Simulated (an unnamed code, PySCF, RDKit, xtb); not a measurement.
**MoH4O5: ranking a sample of isomers**

A sample of isomers of MoH4O5 is drawn. Aim: find which of them has the lowest free energy at 298.15 K, then its properties. The sample is small against all isomers, and the most stable one of this formula need not be in it. One structure proposed beforehand is put among the starts (marked given), to see whether the search confirms or beats it.

Plan: many cheap relaxations first (GFN2-xTB), then density-functional screening, relaxation at PBE0-D4/def2-SVP, vibrations (at GFN2-xTB) and a final energy. The numbers are computed, not measured.

1 further run of the same task is left out (set aside as unsound or not needed).

## Step 1: Possible bonding patterns

Isomers were drawn by moving bonds and hydrogen atoms under normal valences; this is a sample, not all of them. O–O, O–halogen and N–halogen bonds and N–N–N chains are not drawn. That gives 1 candidate.

| label | SMILES | spin |
| --- | --- | --- |
| c187 | [O]=[Mo]([OH])([OH])([OH])[OH] | singlet |

Candidates are built by distance geometry, with a force field where one applies, in up to four conformers (letters a to d). 6 more come from a given structure, shaken or with two atoms exchanged.

## Step 2: First filter: tight binding

All 10 starts are relaxed the same way. One of them, c026 (given structure with two atoms exchanged), in full:

start.xyz

```xyz
10
c026
Mo     0.842400     1.590800    -0.455800
O      0.081500    -0.712900     1.426600
O      1.595100    -0.828600     0.441500
O     -1.147100    -1.770600    -0.328900
O     -0.893300     1.134400     0.897200
O     -0.345700     0.009000    -0.619900
H      2.434100    -0.861100    -0.142100
H     -1.682100    -2.409300    -0.858300
H     -1.774200     1.568300     0.822700
H      0.972500     2.229000    -1.180000
```

Launch:

```sh
$ xtb start.xyz --gfn 2 --opt --uhf 2
```

The log of the run, shortened:

```text
* xtb version 6.7.1
[...]
          :  # basis functions                  34          :
[...]
          :  # electrons                        40          :
[...]
          :  Hamiltonian                  GFN2-xTB          :
[...]
          :  net charge                          0          :
          :  unpaired electrons                  2          :
[...]
   *** convergence criteria satisfied after 60 iterations ***
[...]
   *** GEOMETRY OPTIMIZATION CONVERGED AFTER 51 ITERATIONS ***
[...]
   *** convergence criteria satisfied after 3 iterations ***
[...]
         ::                     SUMMARY                     ::
         :::::::::::::::::::::::::::::::::::::::::::::::::::::
         :: total energy             -24.378358444590 Eh    ::
         :: gradient norm              0.000702553648 Eh/a0 ::
         :: HOMO-LUMO gap              3.389837199938 eV    ::
         ::.................................................::
         :: SCC energy               -24.479637741706 Eh    ::
         :: -> isotropic ES            0.179046803293 Eh    ::
         :: -> anisotropic ES         -0.000053290161 Eh    ::
         :: -> anisotropic XC         -0.000079981183 Eh    ::
         :: -> dispersion             -0.006956293549 Eh    ::
         :: repulsion energy           0.101279297116 Eh    ::
         :: add. restraining           0.000000000000 Eh    ::
         :: total charge               0.000000000057 e     ::
         :::::::::::::::::::::::::::::::::::::::::::::::::::::
[...]
        21        1.0000           -0.3955547             -10.7636 (HOMO)
        22                         -0.2709805              -7.3738 (LUMO)
[...]
          | TOTAL ENERGY              -24.378358444590 Eh   |
          | GRADIENT NORM               0.000702553648 Eh/α |
          | HOMO-LUMO GAP               3.389837199938 eV   |
           -------------------------------------------------
[...]
```

## Step 3: What the search left

10 of the 10 relaxations converged; 3 ended on a minimum already found. 7 distinct structures remain:

```csv
label,start,SMILES after,spin,energy (kcal/mol),note
c257,altered,[O]=[Mo]([OH])([OH])([OH])[OH],singlet,0.0,
c187c,drawn,[O]=[Mo]([OH])([OH])([OH])[OH],singlet,9.8,
c766,altered,[O][MoH]1([OH])([OH])[O][OH]1 ‡,singlet,39.1,
c187b,drawn,[OH][O][Mo]([OH])([OH])[OH] ‡,singlet,55.1,bonds changed
c033,altered,[O]=[Mo]([OH])([OH])([OH])[OH],triplet,86.0,
c312,altered,[OH][O][Mo]([OH])([OH])[OH] ‡,singlet,93.9,
c026,altered,[O][MoH]([O])([OH])([OH])[OH] ‡,triplet,102.5,
```

‡ marks the bonded skeleton alone, with all bonds drawn single: no Lewis structure was assigned that passes a check against the bond lengths.

GFN2-xTB has no spin polarisation, so it can't rank spin states and is rough for open shells.

## Step 4: Screening with a density functional

A choice of the minima (the low ones first, few conformers of a pattern, up to a cap) and the lowest that fell apart get a single point at r2SCAN-D4/def2-SVP on the tight-binding geometry, and one at HF/STO-3G for comparison. The lowest singlets are also tried as triplets at the same geometry (label ending in t). The first, c257:

input.yaml

```yaml
basis:
  gaussian: {orbitals: def2-SVP}
crystal:
  periodic: [false, false, false]
  atoms:
    - {symbol: Mo, position_ang: [-0.117176, -0.030333, 0.066949]}
    - {symbol: O, position_ang: [0.056019, -0.001917, 1.715284]}
    - {symbol: O, position_ang: [1.357569, -0.898081, -0.469262]}
    - {symbol: O, position_ang: [-1.011123, -1.559006, -0.206310]}
    - {symbol: O, position_ang: [-1.673337, 0.824942, -0.179189]}
    - {symbol: O, position_ang: [0.696510, 1.484551, -0.437151]}
    - {symbol: H, position_ang: [2.296347, -1.044482, -0.598763]}
    - {symbol: H, position_ang: [-1.171954, -2.504446, -0.211254]}
    - {symbol: H, position_ang: [-2.617311, 0.979531, -0.116608]}
    - {symbol: H, position_ang: [0.845580, 2.429990, -0.495925]}
hamiltonian: {xc: r2scan, dispersion: d4}
scf: {lower_state_search: off}
output: {orbitals: {seedname: orbitals}}
```

Launch:

```sh
$ dft run input.yaml --threads 2 --pin off --max-ram 5220MiB --events-out events.jsonl --progress --plain --runs-dir runs
```

The log of the run, shortened:

```text
Warning: RAYON_NUM_THREADS=2 ignored (pool sized by the plan → 2); use --threads N
Functional definition: r2SCAN
  name "r2SCAN"
[...]
1250 factors; their error is unknown
[...]
mean field -12147.70726364 eV, -446.4200079271 hartree, gradient 9.3e-7 eV, S^2 0.000000; 0 other end points of the search recorded, 0 dependent functions left out
reference -12147.70729091 eV, -446.4200089291 hartree; 29, 29 occupied and 92, 92 virtual orbitals, 1250 factors
Total energy: -12147.76576841 eV, -446.4221579377 hartree
Checks for a lower state left out: stability, starts, cluster_reference, orbital_swaps, neighbouring_geometries, increment
```

Run time: 2.6 s. Hardware: 2 threads of AMD EPYC 7R43 (Zen 3), shared host; peak memory 0.17 GiB.

Relative energies in kcal/mol, each column from its lowest structure that stays in one piece:

```csv
label,SMILES,spin,GFN2-xTB,HF/STO-3G,r2SCAN-D4/def2-SVP
c187c,[O]=[Mo]([OH])([OH])([OH])[OH],singlet,9.8,0.0,0.0
c257,[O]=[Mo]([OH])([OH])([OH])[OH],singlet,0.0,3.4,4.1
c766,[O][MoH]1([OH])([OH])[O][OH]1 ‡,singlet,39.1,55.1,103.6
c187b,[OH][O][Mo]([OH])([OH])[OH] ‡,singlet,55.1,49.5,112.4
c187ct,[O]=[Mo]([OH])([OH])([OH])[OH],triplet,–,–,117.0
c766t,[O][MoH]1([OH])([OH])[O][OH]1 ‡,triplet,–,–,184.8
```

‡ marks the bonded skeleton alone, with all bonds drawn single: no Lewis structure was assigned that passes a check against the bond lengths.

(Part 1 of 3 ends here.)
